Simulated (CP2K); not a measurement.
# ClF2GeH (SMILES [F][GeH]([F])[Cl]), step by step

Wanted: a geometry optimisation (singlet ClF2GeH, PM3), then energy and forces (doublet ClF2GeH−, PM3), then a structure relaxation (doublet ClF2GeH−, PM3), then energy and gradient (singlet ClF2GeH, PM3) of ClF2GeH and its partners. 

Program for the calculation: CP2K 2026.2.

### 1 The molecule

ClF2GeH has 5 atoms, charge 0, and is taken as a singlet. SMILES: `[F][GeH]([F])[Cl]`. Geometry: relaxed at PBE0-D4/def2-TZVP. The run starts from this shape.

Bond lengths: F1–Ge2 1.713 Å, Ge2–F3 1.713 Å, Ge2–Cl4 2.109 Å, Ge2–H5 1.520 Å. Angles: F1–Ge2–F3 105.2°, F1–Ge2–Cl4 107.8°, F3–Ge2–Cl4 107.8°, F1–Ge2–H5 110.6°, F3–Ge2–H5 110.6°, Cl4–Ge2–H5 114.3°.

### 2 A structure relaxation at PM3 (run 1)

File mol.inp:

```
&force_eval
  method QS
  &dft
    &qs
      method PM3
      eps_default 1.0E-10
      &se
        &coulomb
          cutoff [angstrom] 50
          rc_range [angstrom] 0
        &end
        &exchange
          cutoff [angstrom] 50
          rc_range [angstrom] 0
        &end
      &end
    &end
    &poisson
      periodic NONE
      poisson_solver ANALYTIC
    &end
    ! self-consistent field
    &scf
      scf_guess ATOMIC
      eps_scf 1.0E-07
      max_scf 100
      added_mos 2
      &diagonalization
        algorithm STANDARD
      &end
      &mixing
        method DIRECT_P_MIXING
        alpha 0.4
      &end
    &end
    &print
      &moments
        periodic F
        reference COM
        max_moment 1
      &end
      &mulliken OFF
      &end
      &hirshfeld OFF
      &end
    &end
  &end
  &subsys
    &cell
      abc 14.7 14.7 14.9
      periodic NONE
    &end
    &coord
      F      1.537600     0.699700    -0.229900
      Ge     0.016700    -0.011800     0.110900
      F     -1.125600     1.248800    -0.092800
      Cl    -0.360000    -1.470300    -1.365500
      H     -0.018800    -0.539900     1.536000
    &end
    &topology
      &center_coordinates
      &end
    &end
  &end
&end
&motion
  &geo_opt
    optimizer BFGS
    max_iter 100
    max_force 4.5E-04
    rms_force 3.0E-04
  &end
  &print
    &trajectory
      &each
        geo_opt 1
      &end
    &end
    &forces ON
      &each
        geo_opt 1
      &end
    &end
    &restart OFF
    &end
    &restart_history OFF
    &end
  &end
&end
&global
  project mol
  run_type GEO_OPT
  print_level LOW
&end
```

Run with:

```console
OMP_NUM_THREADS=1 cp2k.psmp mol.inp > mol.out
```

What it wrote (excerpt; [...] marks lines left out):

```text
CP2K| version string:                                       CP2K version 2026.2
[...]
 GLOBAL| Method name                                                        CP2K
[...]
 GLOBAL| Run type                                                        GEO_OPT
[...]
                             - Atoms:                                          5
[...]
                             - Spherical basis functions:                     17
[...]
 Number of electrons:                                                         26
[...]
     1 P_Mix/Diag. 0.40E+00    0.0     0.69388421       -45.2437781060 -4.52E+01
[...]
  *** SCF run converged in    27 steps ***
[...]
 ENERGY| Total FORCE_EVAL ( QS ) energy [hartree]            -47.900429747468351
[...]
 OPT| Step number                                                              0
[...]
 OPT| Total energy [hartree]                                      -47.9004297475
[...]
 OPT| Step number                                                              4
[...]
 OPT| Total energy [hartree]                                      -47.9014042972
[...]
 OPT| Step number                                                              5
[...]
 OPT| Total energy [hartree]                                      -47.9014047093
[...]
 ***                    GEOMETRY OPTIMIZATION COMPLETED                      ***
[...]
    14 DIIS/Diag.  0.74E-07    0.0     0.00000008       -47.9014047093 -1.42E-14
  *** SCF run converged in    14 steps ***
  Core-core repulsion energy [eV]:                           1243.89370561136707
  Core Hamiltonian energy [eV]:                             -2191.53912303022298
  Two-electron integral energy [eV]:                         -711.63618678876435
  Electronic energy [eV]:                                   -2547.35721642460521
  Total energy [eV]:                                        -1303.46351081323792
  Atomic reference energy [eV]:                              1296.35407201266071
  Heat of formation [kcal/mol]:                              -163.94756650820699
[...]
 SE_DIPOLE| Moment [Debye]          0.00236124       0.58786209      -2.30853217
 SE_DIPOLE| Derivative [a.u.]       0.00000000       0.00000000       0.00000000
 ENERGY| Total FORCE_EVAL ( QS ) energy [hartree]            -47.901404709308167
[...]
```

It took 0.64 s on 1 thread of Arm Neoverse N1, shared host; peak memory 0.14 GiB.

Steps, from the record of the run:

| step | energy from the first frame kept (eV) | largest force (eV/Å) |
| --- | --- | --- |
| 1 | 0.0000 | 0.4003 |
| 2 | -0.0076 | 0.1198 |
| 3 | -0.0080 | 0.0583 |
| 4 | -0.0081 | 0.0103 |
| 5 | -0.0081 | 0.0101 |
| 6 | -0.0081 | 0.0101 |

After the run. Bond lengths: F1–Ge2 1.716 Å, Ge2–F3 1.716 Å, Ge2–Cl4 2.175 Å, Ge2–H5 1.506 Å. Angles: F1–Ge2–F3 104.4°, F1–Ge2–Cl4 105.7°, F3–Ge2–Cl4 105.7°, F1–Ge2–H5 113.9°, F3–Ge2–H5 113.9°, Cl4–Ge2–H5 112.3°.

### 3 The doublet anion: energy and gradient at PM3 (run 2)

File run.inp:

```
&GLOBAL
   PROJECT_NAME run
   RUN_TYPE ENERGY_FORCE
   PRINT_LEVEL MEDIUM
&END GLOBAL

&FORCE_EVAL
   METHOD QUICKSTEP
   &DFT
      CHARGE -1
      MULTIPLICITY 2
      UKS T
      ! Quickstep
      &QS
         METHOD PM3
         EPS_DEFAULT 1.0E-10
         &SE
            &COULOMB
               CUTOFF [angstrom] 50
               RC_RANGE [angstrom] 0
            &END COULOMB
            &EXCHANGE
               CUTOFF [angstrom] 50
               RC_RANGE [angstrom] 0
            &END EXCHANGE
         &END SE
      &END QS
      ! no periodic images
      &POISSON
         PERIODIC NONE
         POISSON_SOLVER ANALYTIC
      &END POISSON
      ! SCF settings
      &SCF
         SCF_GUESS ATOMIC
         EPS_SCF 1.0E-07
         MAX_SCF 150
         &DIAGONALIZATION
            ALGORITHM STANDARD
         &END DIAGONALIZATION
         &MIXING
            METHOD DIRECT_P_MIXING
            ALPHA 0.4
         &END MIXING
      &END SCF
      &PRINT
         &MOMENTS
            PERIODIC F
            REFERENCE COM
            MAX_MOMENT 1
         &END MOMENTS
         &MO ON
            ENERGIES T
            OCCUPATION_NUMBERS T
            NDIGITS 6
            &EACH
               QS_SCF 0
            &END EACH
            ADD_LAST NUMERIC
         &END MO
         &HIRSHFELD OFF
         &END HIRSHFELD
      &END PRINT
   &END DFT
   &SUBSYS
      ! vacuum box
      &CELL
         ABC [angstrom] 14.7 14.7 14.9
         PERIODIC NONE
      &END CELL
      &COORD
         F      8.677689     8.174119     7.113443
         Ge     7.167378     7.469905     7.521197
         F      6.025254     8.720994     7.249990
         Cl     6.780601     5.976753     5.988163
         H      7.118977     6.888478     8.909657
      &END COORD
      &TOPOLOGY
         &CENTER_COORDINATES
         &END CENTER_COORDINATES
      &END TOPOLOGY
   &END SUBSYS
   ! extra output
   &PRINT
      &FORCES ON
      &END FORCES
   &END PRINT
&END FORCE_EVAL
```

Run with:

```console
OMP_NUM_THREADS=1 cp2k.psmp run.inp > run.out
```

What it wrote (excerpt; [...] marks lines left out):

```text
CP2K| version string:                                       CP2K version 2026.2
[...]
 GLOBAL| Method name                                                        CP2K
[...]
 GLOBAL| Run type                                                   ENERGY_FORCE
[...]
                             - Atoms:                                          5
[...]
                             - Spherical basis functions:                     17
[...]
 Number of electrons:                                                         14
[...]
     1 P_Mix/Diag. 0.40E+00    0.0     0.35115853       -45.6855853885 -4.57E+01
[...]
    46 DIIS/Diag.  0.62E-07    0.0     0.00000010       -47.9587741685 -3.55E-14
  *** SCF run converged in    46 steps ***
  Core-core repulsion energy [eV]:                           1243.89380369699143
  Core Hamiltonian energy [eV]:                             -2234.07606844738484
  Two-electron integral energy [eV]:                         -629.68469687665902
  Electronic energy [eV]:                                   -2548.91841688571458
  Total energy [eV]:                                        -1305.02461318872315
  Atomic reference energy [eV]:                              1296.35407201266071
  Heat of formation [kcal/mol]:                              -199.94744536083829
[...]
 SE_DIPOLE| Moment [Debye]         -0.45953805      -1.52734121      -2.80939383
 SE_DIPOLE| Derivative [a.u.]       0.00000000       0.00000000       0.00000000
 ENERGY| Total FORCE_EVAL ( QS ) energy [hartree]            -47.958774168491722
 FORCES| Atomic forces [hartree/bohr]
 FORCES|   Atom     x               y               z               |f|
 FORCES|      1  1.43347276E-02  2.29155322E-03 -6.56916719E-03   1.59339131E-02
 FORCES|      2  5.22964221E-03  1.48225878E-02  4.22328396E-02   4.50629671E-02
 FORCES|      3 -1.28385057E-02  7.89364709E-03 -5.17018665E-03   1.59332270E-02
 FORCES|      4 -6.26803449E-03 -2.36485057E-02 -2.70434882E-02   3.64676615E-02
 FORCES|      5 -4.57829590E-04 -1.35928237E-03 -3.44999756E-03   3.73627350E-03
 FORCES| Sum    -2.77555756E-16 -5.55111512E-16 -4.99600361E-16
 FORCES| Total atomic force                                       7.96734906E-16
[...]
```

Wall time 0.52 s (1 thread of Arm Neoverse N1, shared host); peak memory 0.13 GiB.

### 4 The doublet anion: a geometry optimisation at PM3 (run 3)

File qs.inp:

```
&FORCE_EVAL
 METHOD QS
 &DFT
  CHARGE -1
  MULTIPLICITY 2
  UKS T
  &QS
   METHOD PM3
   EPS_DEFAULT 1.0E-10
   &SE
    &COULOMB
     CUTOFF [angstrom] 50
     RC_RANGE [angstrom] 0
    &END COULOMB
    &EXCHANGE
     CUTOFF [angstrom] 50
     RC_RANGE [angstrom] 0
    &END EXCHANGE
   &END SE
  &END QS
  &POISSON
   PERIODIC NONE
   POISSON_SOLVER ANALYTIC
  &END POISSON
  ! self-consistent field
  &SCF
   SCF_GUESS ATOMIC
   EPS_SCF 1.0E-07
   MAX_SCF 150
   &DIAGONALIZATION
    ALGORITHM STANDARD
   &END DIAGONALIZATION
   &MIXING
    METHOD DIRECT_P_MIXING
    ALPHA 0.4
   &END MIXING
  &END SCF
  ! extra output
  &PRINT
   &MOMENTS
    PERIODIC F
    REFERENCE COM
    MAX_MOMENT 1
   &END MOMENTS
   &MULLIKEN OFF
   &END MULLIKEN
   &HIRSHFELD OFF
   &END HIRSHFELD
  &END PRINT
 &END DFT
 ! structure
 &SUBSYS
  &CELL
   ABC 14.7 14.7 14.9
   PERIODIC NONE
  &END CELL
  &COORD
   F      8.677689     8.174119     7.113443
   Ge     7.167378     7.469905     7.521197
   F      6.025254     8.720994     7.249990
   Cl     6.780601     5.976753     5.988163
   H      7.118977     6.888478     8.909657
  &END COORD
  &TOPOLOGY
   &CENTER_COORDINATES
   &END CENTER_COORDINATES
  &END TOPOLOGY
 &END SUBSYS
&END FORCE_EVAL

! ionic moves
&MOTION
 &GEO_OPT
  OPTIMIZER BFGS
  MAX_ITER 100
  MAX_FORCE 4.5E-04
  RMS_FORCE 3.0E-04
 &END GEO_OPT
 &PRINT
  &TRAJECTORY
   &EACH
    GEO_OPT 1
   &END EACH
  &END TRAJECTORY
  &FORCES ON
   &EACH
    GEO_OPT 1
   &END EACH
  &END FORCES
  &RESTART OFF
  &END RESTART
  &RESTART_HISTORY OFF
  &END RESTART_HISTORY
 &END PRINT
&END MOTION

&GLOBAL
 PROJECT_NAME qs
 RUN_TYPE GEO_OPT
 PRINT_LEVEL LOW
&END GLOBAL
```

Run with:

```console
OMP_NUM_THREADS=1 cp2k.psmp -i qs.inp -o qs.out
```

What it wrote (excerpt; [...] marks lines left out):

```text
CP2K| version string:                                       CP2K version 2026.2
[...]
 GLOBAL| Method name                                                        CP2K
[...]
 GLOBAL| Run type                                                        GEO_OPT
[...]
                             - Atoms:                                          5
[...]
                             - Spherical basis functions:                     17
[...]
 Number of electrons:                                                         14
[...]
     1 P_Mix/Diag. 0.40E+00    0.0     0.35115853       -45.6855853885 -4.57E+01
[...]
  *** SCF run converged in    46 steps ***
[...]
 ENERGY| Total FORCE_EVAL ( QS ) energy [hartree]            -47.958774168491722
[...]
 OPT| Step number                                                              0
[...]
 OPT| Total energy [hartree]                                      -47.9587741685
[...]
 OPT| Step number                                                             12
[...]
 OPT| Total energy [hartree]                                      -47.9721891365
[...]
 OPT| Step number                                                             13
[...]
 OPT| Total energy [hartree]                                      -47.9721893342
[...]
 ***                    GEOMETRY OPTIMIZATION COMPLETED                      ***
[...]
    16 DIIS/Diag.  0.68E-07    0.0     0.00000007       -47.9721893342 -1.21E-13
  *** SCF run converged in    16 steps ***
  Core-core repulsion energy [eV]:                           1231.51301974763942
  Core Hamiltonian energy [eV]:                             -2232.37564266478421
  Two-electron integral energy [eV]:                         -609.05407098928561
  Electronic energy [eV]:                                   -2536.90267815942707
  Total energy [eV]:                                        -1305.38965841178742
  Atomic reference energy [eV]:                              1296.35407201266071
  Heat of formation [kcal/mol]:                              -208.36558885508765
[...]
 SE_DIPOLE| Moment [Debye]         -0.53137723      -1.73602014      -3.36922745
 SE_DIPOLE| Derivative [a.u.]       0.00000000       0.00000000       0.00000000
 ENERGY| Total FORCE_EVAL ( QS ) energy [hartree]            -47.972189334180726
[...]
```

Wall time 1.6 s (1 thread of Arm Neoverse N1, shared host); peak memory 0.14 GiB.

The path in brief:

| step | energy from the first frame kept (eV) | largest force (eV/Å) |
| --- | --- | --- |
| 1 | 0.0000 | 1.4810 |
| 2 | -0.0673 | 0.7307 |
| 3 | -0.0934 | 0.2821 |
| 4 | -0.0978 | 0.1986 |
| 5 | -0.1115 | 0.0862 |
| 6 | -0.1134 | 0.0765 |
| 7 | -0.1137 | 0.0510 |
| 8 | -0.1143 | 0.0316 |
| 9 | -0.1145 | 0.0380 |
| 10 | -0.1151 | 0.0418 |
| 11 | -0.1153 | 0.0217 |
| 12 | -0.1153 | 0.0041 |
| 13 | -0.1153 | 0.0034 |
| 14 | -0.1153 | 0.0034 |

After the run. Bond lengths: F1–Ge2 1.729 Å, Ge2–F3 1.729 Å, Ge2–Cl4 2.401 Å, Ge2–H5 1.481 Å. Angles: F1–Ge2–F3 113.6°, F1–Ge2–Cl4 92.0°, F3–Ge2–Cl4 92.0°, F1–Ge2–H5 121.0°, F3–Ge2–H5 121.0°, Cl4–Ge2–H5 106.3°.

### 5 Energy and forces at PM3 (run 4)

File molecule.inp:

```
&FORCE_EVAL
  METHOD QS
  &DFT
    &QS
      METHOD PM3
      EPS_DEFAULT 1.0E-10
      &SE
        &COULOMB
          CUTOFF [angstrom] 50
          RC_RANGE [angstrom] 0
        &END COULOMB
        &EXCHANGE
          CUTOFF [angstrom] 50
          RC_RANGE [angstrom] 0
        &END EXCHANGE
      &END SE
    &END QS
    &POISSON
      PERIODIC NONE
      POISSON_SOLVER ANALYTIC
    &END POISSON
    &SCF
      SCF_GUESS ATOMIC
      EPS_SCF 1.0E-07
      MAX_SCF 100
      ADDED_MOS 2
      &DIAGONALIZATION
        ALGORITHM STANDARD
      &END DIAGONALIZATION
      &MIXING
        METHOD DIRECT_P_MIXING
        ALPHA 0.4
      &END MIXING
    &END SCF
    &PRINT
      &MOMENTS
        PERIODIC F
        REFERENCE COM
        MAX_MOMENT 1
      &END MOMENTS
      &MO ON
        ENERGIES T
        OCCUPATION_NUMBERS T
        NDIGITS 6
        &EACH
          QS_SCF 0
        &END EACH
        ADD_LAST NUMERIC
      &END MO
      &HIRSHFELD OFF
      &END HIRSHFELD
    &END PRINT
  &END DFT
  &SUBSYS
    &CELL
      ABC 14.8 14.6 15
      PERIODIC NONE
    &END CELL
    &COORD
      F      8.742127     8.061228     7.036280
      Ge     7.205655     7.620361     7.696343
      F      5.910875     8.644971     7.182032
      Cl     6.792714     6.061753     5.917211
      H      7.111170     6.847569     8.956035
    &END COORD
    &TOPOLOGY
      &CENTER_COORDINATES
      &END CENTER_COORDINATES
    &END TOPOLOGY
  &END SUBSYS
  &PRINT
    &FORCES ON
    &END FORCES
  &END PRINT
&END FORCE_EVAL

&GLOBAL
  PROJECT molecule
  RUN_TYPE ENERGY_FORCE
  PRINT_LEVEL MEDIUM
&END GLOBAL
```

Run with:

```console
OMP_NUM_THREADS=1 cp2k.psmp molecule.inp > molecule.out
```

What it wrote (excerpt; [...] marks lines left out):

```text
CP2K| version string:                                       CP2K version 2026.2
[...]
 GLOBAL| Method name                                                        CP2K
[...]
 GLOBAL| Run type                                                   ENERGY_FORCE
[...]
                             - Atoms:                                          5
[...]
                             - Spherical basis functions:                     17
[...]
 Number of electrons:                                                         26
[...]
     1 P_Mix/Diag. 0.40E+00    0.0     0.67739400       -45.3138427539 -4.53E+01
[...]
    25 DIIS/Diag.  0.63E-07    0.0     0.00000009       -47.8847578569 -6.39E-14
  *** SCF run converged in    25 steps ***
  Core-core repulsion energy [eV]:                           1231.51296626643625
  Core Hamiltonian energy [eV]:                             -2189.26220188562229
  Two-electron integral energy [eV]:                         -690.52258260546580
  Electronic energy [eV]:                                   -2534.52349318835513
  Total energy [eV]:                                        -1303.01052692191911
  Atomic reference energy [eV]:                              1296.35407201266071
  Heat of formation [kcal/mol]:                              -153.50150898772657
[...]
 SE_DIPOLE| Moment [Debye]         -0.26906909      -0.45047331      -3.42244475
 SE_DIPOLE| Derivative [a.u.]       0.00000000       0.00000000       0.00000000
 ENERGY| Total FORCE_EVAL ( QS ) energy [hartree]            -47.884757856883922
 FORCES| Atomic forces [hartree/bohr]
 FORCES|   Atom     x               y               z               |f|
 FORCES|      1 -1.44213819E-02  5.48583646E-03  1.13134413E-02   1.91328151E-02
 FORCES|      2 -8.23813328E-03 -2.69144266E-02 -5.22227306E-02   5.93250941E-02
 FORCES|      3  1.64544670E-02 -8.80357670E-04  9.72415053E-03   1.91333117E-02
 FORCES|      4  5.15006277E-03  1.82177571E-02  2.70775476E-02   3.30394220E-02
 FORCES|      5  1.05498541E-03  4.09119071E-03  4.10759108E-03   5.89263440E-03
 FORCES| Sum     4.16333634E-17  5.55111512E-16  0.00000000E+00
 FORCES| Total atomic force                                       5.56670574E-16
[...]
```

Wall time 0.44 s (1 thread of Arm Neoverse N1, shared host); peak memory 0.13 GiB.

### 6 Outcome

```
                                                              quantity            value
                                   run 1, PM3: total energy at the end     -47.90140 Eh
                                             run 1, PM3: dipole moment           2.38 D
                                         run 1, PM3: heat of formation  -163.9 kcal/mol
                                    doublet anion, run 2: total energy     -47.95877 Eh
              doublet anion, run 2: HOMO energy (highest over α and β)         -1.82 eV
                               doublet anion, run 2: heat of formation  -199.9 kcal/mol
                        doublet anion, run 2: largest force on an atom       2.317 eV/Å
                         doublet anion, run 3: total energy at the end     -47.97219 Eh
                               doublet anion, run 3: heat of formation  -208.4 kcal/mol
                                              run 4, PM3: total energy     -47.88476 Eh
                                             run 4, PM3: dipole moment           3.46 D
                                               run 4, PM3: HOMO energy        -10.65 eV
                                               run 4, PM3: LUMO energy         -2.06 eV
                                             run 4, PM3: HOMO–LUMO gap          8.59 eV
                                         run 4, PM3: heat of formation  -153.5 kcal/mol
                                  run 4, PM3: largest force on an atom       3.051 eV/Å
adiabatic electron affinity (to the doublet anion, no zero-point term)         1.926 eV
```

The adiabatic electron affinity (to the doublet anion, no zero-point term) is 1.93 eV (186 kJ/mol). The largest force (run 4, PM3) is 3.05 eV/Å: the shape isn't a stationary point for this species at this level. The optimisation (run 1, PM3) took 5 steps. The optimisation (doublet anion, run 3) took 13 steps.
